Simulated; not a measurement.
**HgS2O6 (element-swapped structure): how the settings move a single-point run**

How sensitive is a single-point run of HgS2O6 (element-swapped structure) to its settings? A reference run comes first, then four runs with altered input.

Method: reference: DFT r2SCAN, plane waves, PAW, scalar-relativistic, no spin polarisation.

### Step 1. The starting structure

The structure is trigonal, space group P-31m (No. 162). The conventional cell has a = 5.060 Å, b = 5.060 Å, c = 5.133 Å, α = 90.00°, β = 90.00°, γ = 120.00°. S (site symmetry 32) is surrounded by 6 O at 1.91 Å. O (site symmetry m) has 2 S at 1.91 Å and 1 Hg at 2.43 Å as nearest neighbours. Hg (site symmetry -3m) has 6 O at 2.43 Å as nearest neighbours.

Coordinates:

```xyz
9
Lattice="2.5298 4.3818 0.0000 -2.5298 4.3818 0.0000 0.0000 0.0000 5.1332" Properties=species:S:1:pos:R:3 pbc="T T T"
S     0.0003    5.8422    2.5666
O    -0.6072    4.3818    1.4886
O    -0.9613    1.6651    1.4886
O     1.5685    2.7167    1.4886
O    -1.5685    2.7167    3.6445
O     0.6072    4.3818    3.6445
O     0.9613    1.6651    3.6445
Hg    0.0000    0.0000    0.0000
S    -0.0003    2.9213    2.5666
```

### Step 2. The reference run

File input.yaml:

```yaml
crystal:
  lattice:
    - [2.529814, 4.381764, 0.0]
    - [-2.529814, 4.381764, 0.0]
    - [0.0, 0.0, 5.133164]
  atoms:
    - { symbol: S, position: [0.6667, 0.6666, 0.5] }
    - { symbol: O, position: [0.38, 0.62, 0.29] }
    - { symbol: O, position: [0.0, 0.38, 0.29] }
    - { symbol: O, position: [0.62, 0.0, 0.29] }
    - { symbol: O, position: [0.0, 0.62, 0.71] }
    - { symbol: O, position: [0.62, 0.38, 0.71] }
    - { symbol: O, position: [0.38, 0.0, 0.71] }
    - { symbol: Hg, position: [0.0, 0.0, 0.0] }
    - { symbol: S, position: [0.3333, 0.3334, 0.5] }
  symmetry: { tolerance: 0.0003 }
kpoints:
  mp_grid: { grid: [4, 4, 4], shift: [0, 0, 0] }
magnetization:
  spin_polarized: false
scf:
  occupations: { method: fermi_dirac, width: 0.1152 }
hamiltonian:
  pseudopotentials: { kind: paw }
  xc: r2scan
basis:
  ecutwfc: 500
output:
  forces: true
  stress: true
  eigenvalues: true
```

Command:

```sh
$ dft run input.yaml --threads 1 --pin off --max-ram 2560MiB --backend cpu --events-out ev --progress --plain --runs-dir out
```

Standard output, cut to the lines that bear on the results:

```text
Warning: the atoms were moved onto the symmetric positions of the space group found under crystal.symmetry.tolerance 3.0e-4 (fractional; no operation is sought that the atoms, as they stand in a round, miss by more than twice it, and no atom is moved by as much as it), and the run uses [...]
Warning: RAYON_NUM_THREADS=1 ignored (pool sized by the plan → 1); use --threads N
[...]
Pseudopotentials: kind: paw
Pseudopotential: S, paw, valence charge 6, recommended cutoff 500 eV (meta_gga), S.paw
Pseudopotential: O, paw, valence charge 6, recommended cutoff 500 eV (meta_gga), O.paw
Pseudopotential: Hg, paw, valence charge 20, recommended cutoff 500 eV (meta_gga), Hg.paw
Functional definition: r2SCAN
[...]
Crystal: 9 atoms, lattice volume = 113.803 Å³
Basis set: ecut = 500 eV, 2929 PW (Γ), exchange–correlation on 160×160×160 points (64 copies of the dense FFT grid, shifted against one another)
Bands: 43, of which v1, the nominal top of the filled ones, is band 34 counted from 1 (33 counted from 0)
Symmetry: 12 space group operations
Space group: P-31m (ITA 162), of the structure as read, at distance tolerance 1.5e-3 Å
k-points: 13 of 64
[...]
SCF iter   1: F=—  HF=-19036.223712 eV  |F-HF|=—  |Δ(HF+E_count)|=         —  Δρ=1.03e-2  dr2=9.27e-2  dr2_τ=3.64e-1  ethr=1.77e-3  ⟨swp⟩=6.2  Hψ=2287  notcnv=0  defer=7
[...]
SCF iter   7: F=-19036.327378 eV  HF=-19036.327378 eV  |F-HF|=2.52e-9  |Δ(HF+E_count)|=   1.17e-7  Δρ=4.99e-6  dr2=2.19e-8  dr2_τ=3.58e-9  ethr=1.47e-10  ⟨swp⟩=10.2  Hψ=2479  notcnv=0
[...]
SCF converged after 7 iterations
Free energy (F): -19036.327378 eV
[...]
E sigma→0 (E₀):  -19036.233338 eV
Entropy (-TS):   -0.188079 eV (-20.898 meV/atom)
Fermi energy:    7.470030 eV
[...]
--- Forces (eV/Å), atoms counted from 1 ---
  atom   1  S      0.00000000     0.00000000     0.00000000
  atom   2  O      0.57925429     0.00000000     1.40473706
  atom   3  O     -0.28962714     0.50164893     1.40473706
  atom   4  O     -0.28962714    -0.50164893     1.40473706
  atom   5  O      0.28962714    -0.50164893    -1.40473706
  atom   6  O     -0.57925429     0.00000000    -1.40473706
  atom   7  O      0.28962714     0.50164893    -1.40473706
  atom   8  Hg    -0.00000000    -0.00000000    -0.00000000
[...]
--- Stress (GPa, compression-positive) ---
      -16.275766      -0.000000       0.000000
        0.000000     -16.275766       0.000000
        0.000000       0.000000     -16.232280
  P = ⅓ Tr σ = -16.2613 GPa (-162.613 kbar)
--- Band table (eV; the first three rows and the last of 13) ---
[...]
```

It took 11 s on 1 thread of Intel Xeon Platinum 8259CL at 2.50GHz (Skylake/Cascade Lake), shared host; peak memory 0.73 GiB.

### Step 3. The same system, input altered

Edit input.yaml of step 2 so:

```diff
@@ -15,3 +15,3 @@
     - { symbol: S, position: [0.3333, 0.3334, 0.5] }
-  symmetry: { tolerance: 0.0003 }
+  symmetry: { detect: false }
 kpoints:
@@ -31 +31,3 @@
   eigenvalues: true
+total_charge: -1
+accuracy: high
```

Command:

```sh
$ dft run input.yaml --threads 1 --pin off --max-ram 2560MiB --backend cpu --events-out ev --progress --plain --runs-dir out
```

Standard output, cut to the lines that bear on the results:

```text
Warning: RAYON_NUM_THREADS=1 ignored (pool sized by the plan → 1); use --threads N
[...]
Pseudopotentials: kind: paw
Pseudopotential: S, paw, valence charge 6, recommended cutoff 500 eV (meta_gga), S.paw
Pseudopotential: O, paw, valence charge 6, recommended cutoff 500 eV (meta_gga), O.paw
Pseudopotential: Hg, paw, valence charge 20, recommended cutoff 500 eV (meta_gga), Hg.paw
Functional definition: r2SCAN
[...]
Crystal: 9 atoms, lattice volume = 113.803 Å³
Basis set: ecut = 500 eV, 2929 PW (Γ), exchange–correlation on 225×225×225 points (125 copies of the dense FFT grid, shifted against one another)
Bands: 44, of which v1, the nominal top of the filled ones, is band 35 counted from 1 (34 counted from 0)
Symmetry: 1 space group operations
k-points: 36 of 64 (time reversal used)
[...]
SCF converged after 10 iterations
Free energy (F): -19028.614499 eV
[...]
E sigma→0 (E₀):  -19028.519240 eV
Entropy (-TS):   -0.190520 eV (-21.169 meV/atom)
Fermi energy:    7.948439 eV
[...]
--- Forces (eV/Å), atoms counted from 1 ---
  atom   1  S     -0.00454461     0.00262300    -0.00000072
  atom   2  O     -0.05200174    -0.00105849     0.36639413
  atom   3  O      0.02508386    -0.04556730     0.36639056
  atom   4  O      0.02697952     0.04673346     0.36442554
  atom   5  O     -0.02508376     0.04556745    -0.36639131
  atom   6  O      0.05200196     0.00105806    -0.36639338
  atom   7  O     -0.02697935    -0.04673375    -0.36442505
  atom   8  Hg    -0.00000421     0.00000439     0.00000023
[...]
--- Stress (GPa, compression-positive) ---
       -7.500904      -0.002002       0.005214
       -0.002002      -7.503176       0.009012
        0.005215       0.009012      -7.493877
  P = ⅓ Tr σ = -7.4993 GPa (-74.993 kbar)
--- Band table (eV; the first three rows and the last of 36) ---
[...]
```

It took 57 s on 1 thread of Intel Xeon Platinum 8259CL at 2.50GHz (Skylake/Cascade Lake), shared host; peak memory 1.2 GiB.

### Step 4. Can this result be trusted?

The run converged and reported no error. Convergence says nothing about whether the input makes sense.

The suspect setting: total_charge is -1. The typed charge changes the electron count, so this is no longer the system that was meant.

To undo it: delete total_charge (the default then holds).

After a change of charge the difference of the totals has no physical meaning; the pressure goes from -16.3 to -7.5 GPa and the largest force goes from 1.52 to 0.37 eV/Å. The accuracy level changed too. Cost: 10 SCF cycles against 7, 57 s against 11 s.

### Step 5. Changing settings: dr2_threshold 1.0e-11, chi_scale 0.3, xc_grid 1

Edit input.yaml of step 2 so:

```diff
@@ -22,2 +22,4 @@
   occupations: { method: fermi_dirac, width: 0.1152 }
+  convergence: { dr2_threshold: 1.0e-11 }
+  initial_density: { chi_scale: 0.3 }
 hamiltonian:
@@ -27,2 +29,3 @@
   ecutwfc: 500
+  xc_grid: 1
 output:
```

Command:

```sh
$ dft run input.yaml --threads 1 --pin off --max-ram 2560MiB --backend cpu --events-out ev --progress --plain --runs-dir out
```

Standard output, cut to the lines that bear on the results:

```text
Warning: the atoms were moved onto the symmetric positions of the space group found under crystal.symmetry.tolerance 3.0e-4 (fractional; no operation is sought that the atoms, as they stand in a round, miss by more than twice it, and no atom is moved by as much as it), and the run uses [...]
Warning: RAYON_NUM_THREADS=1 ignored (pool sized by the plan → 1); use --threads N
[...]
Pseudopotentials: kind: paw
Pseudopotential: S, paw, valence charge 6, recommended cutoff 500 eV (meta_gga), S.paw
Pseudopotential: O, paw, valence charge 6, recommended cutoff 500 eV (meta_gga), O.paw
Pseudopotential: Hg, paw, valence charge 20, recommended cutoff 500 eV (meta_gga), Hg.paw
Functional definition: r2SCAN
[...]
Crystal: 9 atoms, lattice volume = 113.803 Å³
Basis set: ecut = 500 eV, 2929 PW (Γ)
Bands: 43, of which v1, the nominal top of the filled ones, is band 34 counted from 1 (33 counted from 0)
Symmetry: 12 space group operations
Space group: P-31m (ITA 162), of the structure as read, at distance tolerance 1.5e-3 Å
k-points: 13 of 64
[...]
SCF iter  14: F=-19036.329651 eV  HF=-19036.329651 eV  |F-HF|=3.64e-12  |Δ(HF+E_count)|=  1.53e-10  Δρ=4.71e-8  dr2=2.10e-12  dr2_τ=1.44e-13  ethr=1.00e-12  ⟨swp⟩=11.9  Hψ=3182  notcnv=0
[...]
SCF converged after 14 iterations
Free energy (F): -19036.329651 eV
[...]
E sigma→0 (E₀):  -19036.235601 eV
Entropy (-TS):   -0.188100 eV (-20.900 meV/atom)
Fermi energy:    7.470229 eV
[...]
--- Forces (eV/Å), atoms counted from 1 ---
  atom   1  S     -0.00000000     0.00000000     0.00000000
  atom   2  O      0.57740289     0.00000000     1.40532660
  atom   3  O     -0.28870145     0.50004557     1.40532660
  atom   4  O     -0.28870145    -0.50004557     1.40532660
  atom   5  O      0.28870145    -0.50004557    -1.40532660
  atom   6  O     -0.57740289     0.00000000    -1.40532660
  atom   7  O      0.28870145     0.50004557    -1.40532660
  atom   8  Hg     0.00000000     0.00000000    -0.00000000
[...]
--- Stress (GPa, compression-positive) ---
      -16.271800      -0.000000       0.000000
        0.000000     -16.271800       0.000000
        0.000000       0.000000     -16.222612
  P = ⅓ Tr σ = -16.2554 GPa (-162.554 kbar)
--- Band table (eV; the first three rows and the last of 13) ---
[...]
```

Wall time 13 s (1 thread of Intel Xeon Platinum 8259CL at 2.50GHz (Skylake/Cascade Lake), shared host); peak memory 0.47 GiB.

Changing the convergence setting, start and numerical grids leaves the energy as it was (-0.3 meV/atom).

### Step 6. Changed: mp_grid.grid [5, 5, 5], scf.algorithm density_mixing

Edit input.yaml of step 2 so:

```diff
@@ -17,3 +17,3 @@
 kpoints:
-  mp_grid: { grid: [4, 4, 4], shift: [0, 0, 0] }
+  mp_grid: { grid: [5, 5, 5], shift: [0, 0, 0] }
 magnetization:
@@ -22,2 +22,3 @@
   occupations: { method: fermi_dirac, width: 0.1152 }
+  algorithm: density_mixing
 hamiltonian:
```

Command:

```sh
$ dft run input.yaml --threads 1 --pin off --max-ram 2560MiB --backend cpu --events-out ev --progress --plain --runs-dir out
```

Standard output, cut to the lines that bear on the results:

```text
Warning: the atoms were moved onto the symmetric positions of the space group found under crystal.symmetry.tolerance 3.0e-4 (fractional; no operation is sought that the atoms, as they stand in a round, miss by more than twice it, and no atom is moved by as much as it), and the run uses [...]
Warning: RAYON_NUM_THREADS=1 ignored (pool sized by the plan → 1); use --threads N
[...]
Pseudopotentials: kind: paw
Pseudopotential: S, paw, valence charge 6, recommended cutoff 500 eV (meta_gga), S.paw
Pseudopotential: O, paw, valence charge 6, recommended cutoff 500 eV (meta_gga), O.paw
Pseudopotential: Hg, paw, valence charge 20, recommended cutoff 500 eV (meta_gga), Hg.paw
Functional definition: r2SCAN
[...]
Crystal: 9 atoms, lattice volume = 113.803 Å³
Basis set: ecut = 500 eV, 2929 PW (Γ), exchange–correlation on 160×160×160 points (64 copies of the dense FFT grid, shifted against one another)
Bands: 43, of which v1, the nominal top of the filled ones, is band 34 counted from 1 (33 counted from 0)
Symmetry: 12 space group operations
[...]
SCF iter   7: F=-19036.329277 eV  HF=-19036.329277 eV  |F-HF|=1.26e-9  |Δ(HF+E_count)|=   8.79e-8  Δρ=4.71e-6  dr2=2.00e-8  dr2_τ=3.29e-9  ethr=1.47e-10  ⟨swp⟩=10.3  Hψ=3603  notcnv=0
[...]
SCF converged after 7 iterations
Free energy (F): -19036.329277 eV
[...]
E sigma→0 (E₀):  -19036.237125 eV
Entropy (-TS):   -0.184305 eV (-20.478 meV/atom)
Fermi energy:    7.467986 eV
[...]
--- Forces (eV/Å), atoms counted from 1 ---
  atom   1  S     -0.00000000     0.00000000     0.00000000
  atom   2  O      0.58455504    -0.00000000     1.41287086
  atom   3  O     -0.29227752     0.50623952     1.41287086
  atom   4  O     -0.29227752    -0.50623952     1.41287086
  atom   5  O      0.29227752    -0.50623952    -1.41287086
  atom   6  O     -0.58455504     0.00000000    -1.41287086
  atom   7  O      0.29227752     0.50623952    -1.41287086
  atom   8  Hg     0.00000000     0.00000000     0.00000000
[...]
--- Stress (GPa, compression-positive) ---
      -16.271589      -0.000000       0.000000
        0.000000     -16.271589       0.000000
        0.000000       0.000000     -16.251986
  P = ⅓ Tr σ = -16.2651 GPa (-162.651 kbar)
--- Band table (eV; the first three rows and the last of 19) ---
[...]
```

Wall time 14 s (1 thread of Intel Xeon Platinum 8259CL at 2.50GHz (Skylake/Cascade Lake), shared host); peak memory 0.75 GiB.

Changing the k-point mesh and solver hardly moves the energy: -0.2 meV/atom.

### Step 7. Changed: symmetry.detect false, tolerance left out

Edit input.yaml of step 2 so:

```diff
@@ -15,3 +15,3 @@
     - { symbol: S, position: [0.3333, 0.3334, 0.5] }
-  symmetry: { tolerance: 0.0003 }
+  symmetry: { detect: false }
 kpoints:
```

Command:

```sh
$ dft run input.yaml --threads 1 --pin off --max-ram 2560MiB --backend cpu --events-out ev --progress --plain --runs-dir out
```

Standard output, cut to the lines that bear on the results:

```text
Warning: RAYON_NUM_THREADS=1 ignored (pool sized by the plan → 1); use --threads N
[...]
Pseudopotentials: kind: paw
Pseudopotential: S, paw, valence charge 6, recommended cutoff 500 eV (meta_gga), S.paw
Pseudopotential: O, paw, valence charge 6, recommended cutoff 500 eV (meta_gga), O.paw
Pseudopotential: Hg, paw, valence charge 20, recommended cutoff 500 eV (meta_gga), Hg.paw
Functional definition: r2SCAN
[...]
Crystal: 9 atoms, lattice volume = 113.803 Å³
Basis set: ecut = 500 eV, 2929 PW (Γ), exchange–correlation on 160×160×160 points (64 copies of the dense FFT grid, shifted against one another)
Bands: 43, of which v1, the nominal top of the filled ones, is band 34 counted from 1 (33 counted from 0)
Symmetry: 1 space group operations
k-points: 36 of 64 (time reversal used)
[...]
SCF converged after 7 iterations
Free energy (F): -19036.327376 eV
[...]
E sigma→0 (E₀):  -19036.233337 eV
Entropy (-TS):   -0.188079 eV (-20.898 meV/atom)
Fermi energy:    7.470028 eV
[...]
--- Forces (eV/Å), atoms counted from 1 ---
  atom   1  S     -0.00472575     0.00273788     0.00000012
  atom   2  O      0.57982348    -0.00118439     1.40541233
  atom   3  O     -0.29093663     0.50154861     1.40541374
  atom   4  O     -0.28905738    -0.50066171     1.40338574
  atom   5  O      0.29093727    -0.50154872    -1.40541352
  atom   6  O     -0.57982364     0.00118430    -1.40541260
  atom   7  O      0.28905709     0.50066203    -1.40338604
  atom   8  Hg     0.00000035    -0.00000253    -0.00000161
[...]
--- Stress (GPa, compression-positive) ---
      -16.275178      -0.001064       0.005178
       -0.001064     -16.276344       0.008960
        0.005178       0.008960     -16.232279
  P = ⅓ Tr σ = -16.2613 GPa (-162.613 kbar)
--- Band table (eV; the first three rows and the last of 36) ---
[...]
```

Wall time 31 s (1 thread of Intel Xeon Platinum 8259CL at 2.50GHz (Skylake/Cascade Lake), shared host); peak memory 0.73 GiB.

With the changed use of symmetry the energy agrees within 0.5 meV/atom. Cost: 31 s against 11 s.

### Step 8. All runs together

```csv
run,ending,energy change,pressure (GPa),gap (eV),force (eV/Å),cycles,time
reference,converged,0,-16.3,0.00,1.52,7,11 s
"1: symmetry.detect false, total_charge -1, accuracy high, tolerance left out",converged,not comparable,-7.5,0.00,0.37,10,57 s
"2: dr2_threshold 1.0e-11, chi_scale 0.3, xc_grid 1",converged,-0.3 meV/atom,-16.3,0.00,1.52,14,13 s
"3: mp_grid.grid [5, 5, 5], scf.algorithm density_mixing",converged,-0.2 meV/atom,-16.3,0.00,1.53,7,14 s
"4: symmetry.detect false, tolerance left out",converged,0.0 meV/atom,-16.3,0.00,1.52,7,31 s
```

Residual by cycle in the longest SCF loop of each run; runs are numbered as in the table. The quantity is the density residual dr2, in eV.

```csv
cycle,reference,run 1,run 2,run 3,run 4
1,0.0927,1.84,203,0.0934,0.0929
2,0.015,0.249,66.3,0.0142,0.0149
3,0.00398,0.00868,7.78,0.0038,0.00397
5,1.3e-5,2.5e-4,0.0292,1.1e-5,1.3e-5
6,6.1e-7,1.5e-5,0.0059,4.8e-7,5.9e-7
7,2.2e-8,1.1e-7,3.3e-4,2.0e-8,2.2e-8
8,-,8.2e-9,1.0e-5,-,-
9,-,4.6e-10,6.1e-7,-,-
10,-,3.9e-11,4.3e-8,-,-
12,-,-,5.0e-10,-,-
13,-,-,7.3e-11,-,-
14,-,-,2.1e-12,-,-
```

**Reading.** Of the converged runs whose energies compare with the reference's, «dr2_threshold 1.0e-11, chi_scale 0.3, xc_grid 1» moves the energy most (-0.3 meV/atom) and «symmetry.detect false, tolerance left out» least (0.0 meV/atom). Semilocal functionals close small gaps, so the missing gap need not be the real solid's. Of the variants the dearest is «symmetry.detect false, total_charge -1, accuracy high, tolerance left out» (57 s), the cheapest «dr2_threshold 1.0e-11, chi_scale 0.3, xc_grid 1» (13 s), on a shared host. The structure is not at rest: the sound run finds -16 GPa, so these are no properties of the relaxed crystal. 

The reference is no final answer either: its mesh is coarse for a cell with so small a gap or none; the structure is made up and not relaxed.
